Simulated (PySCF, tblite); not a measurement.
# C₃H₉BrSi₃: geometry, infrared bands and NMR shifts

Wanted: the infrared bands and NMR shifts of C₃H₉BrSi₃ (`C#C[SiH2]C[SiH2][SiH2]Br`), by calculation.

Programs: tblite 0.8.0 and PySCF 2.14.0, with density-fitted response routines of our own. Each step states its level of theory. These are calculated values for one molecule in the gas phase, unless marked as measured. Atoms count from 0, in the outputs and in this text.

## (1) Starting geometry

16 atoms, charge 0, multiplicity 1; geometry from: force field or distance geometry start.

Bonds of the start (Å): C0–C1 1.22, C1–Si2 1.83, Si2–C3 1.85, C3–Si4 1.84, Si4–Si5 2.23, Si5–Br6 2.24, C0–H7 1.07, Si2–H8 1.49, Si2–H9 1.48, C3–H10 1.12, C3–H11 1.13, Si4–H12 1.49, Si4–H13 1.46, Si5–H14 1.44, Si5–H15 1.47.

## (2) Geometry optimisation with GFN2-xTB

Job settings and geometry (Å):

```
{"job": {"kind": "relax", "xc": "GFN2-xTB", "basis": "xTB"}, "charge": 0, "multiplicity": 1}
C     -3.879900     0.127100     1.798400
C     -2.989100     0.026500     0.977000
Si    -1.617600    -0.111700    -0.226400
C     -0.001000     0.106400     0.637600
Si     1.233800     1.114300    -0.289800
Si     2.764600    -0.134600    -1.321900
Br     3.961000    -1.214400     0.226800
H     -4.660100     0.241200     2.518600
H     -1.661700    -1.431300    -0.916300
H     -1.887500     0.939700    -1.227300
H      0.437300    -0.872600     0.960700
H     -0.207000     0.647100     1.604600
H      1.965100     1.904700     0.743400
H      0.648400     2.107000    -1.191600
H      2.205300    -0.989400    -2.338400
H      3.680600     0.816400    -1.967100
```

Started as:

```console
OMP_NUM_THREADS=1 python probes_run.py task.json out
```

This one command runs all jobs of the session in turn.

**Question.** This job is followed by: GFN2-xTB harmonic vibrations, gas phase; GIAO PBE0/pcSseg-1 NMR shielding, non-relativistic, gas phase. What will the session give for the following? strongest single infrared mode (GFN2-xTB); zero-point energy (GFN2-xTB); ¹³C shifts against TMS (PBE0/pcSseg-1); ¹H shifts against TMS (PBE0/pcSseg-1, means over atoms taken as alike); ²⁹Si shifts against TMS (PBE0/pcSseg-1); ⁷⁹Br shifts against HBr (PBE0/pcSseg-1).

As calculated:

```
                                                              quantity                             value
                             strongest single infrared mode (GFN2-xTB)              689 cm⁻¹, 719 km/mol
                                          zero-point energy (GFN2-xTB)                     60.0 kcal/mol
                                ¹³C shifts against TMS (PBE0/pcSseg-1)            105.0, 86.9, -10.5 ppm
¹H shifts against TMS (PBE0/pcSseg-1, means over atoms taken as alike)  5.36, 4.55, 4.12, 1.98, 0.47 ppm
                               ²⁹Si shifts against TMS (PBE0/pcSseg-1)           -37.5, -67.2, -77.8 ppm
                               ⁷⁹Br shifts against HBr (PBE0/pcSseg-1)                          -295 ppm
```

In words: Relaxing lowered the energy by 0.426 eV in 172 steps; the close pair that moved most is Si4–Si5, from 2.229 to 2.310 Å. No mode is imaginary among the 42: a minimum at this level. The strongest single mode, at 689 cm⁻¹, is spread over many atoms; the largest shares are those of H15, H14. GFN2-xTB is a fitted tight-binding method: band positions and strengths are rough. Its intensities can rank the bands wrongly. At PBE0/pcSseg-1: The widest tensor belongs to C1: span 290 ppm, with a paramagnetic part of -158 ppm. Spin-orbit coupling is left out, which matters for shieldings and couplings at and beside the heavy atoms.

Wall times with 16 atoms in the input: PBE0/pcSseg-1 NMR shielding in PySCF, 40 s, on one thread of Arm Neoverse V1. The times give a sense of scale. The hosts were shared, so the times are rough.
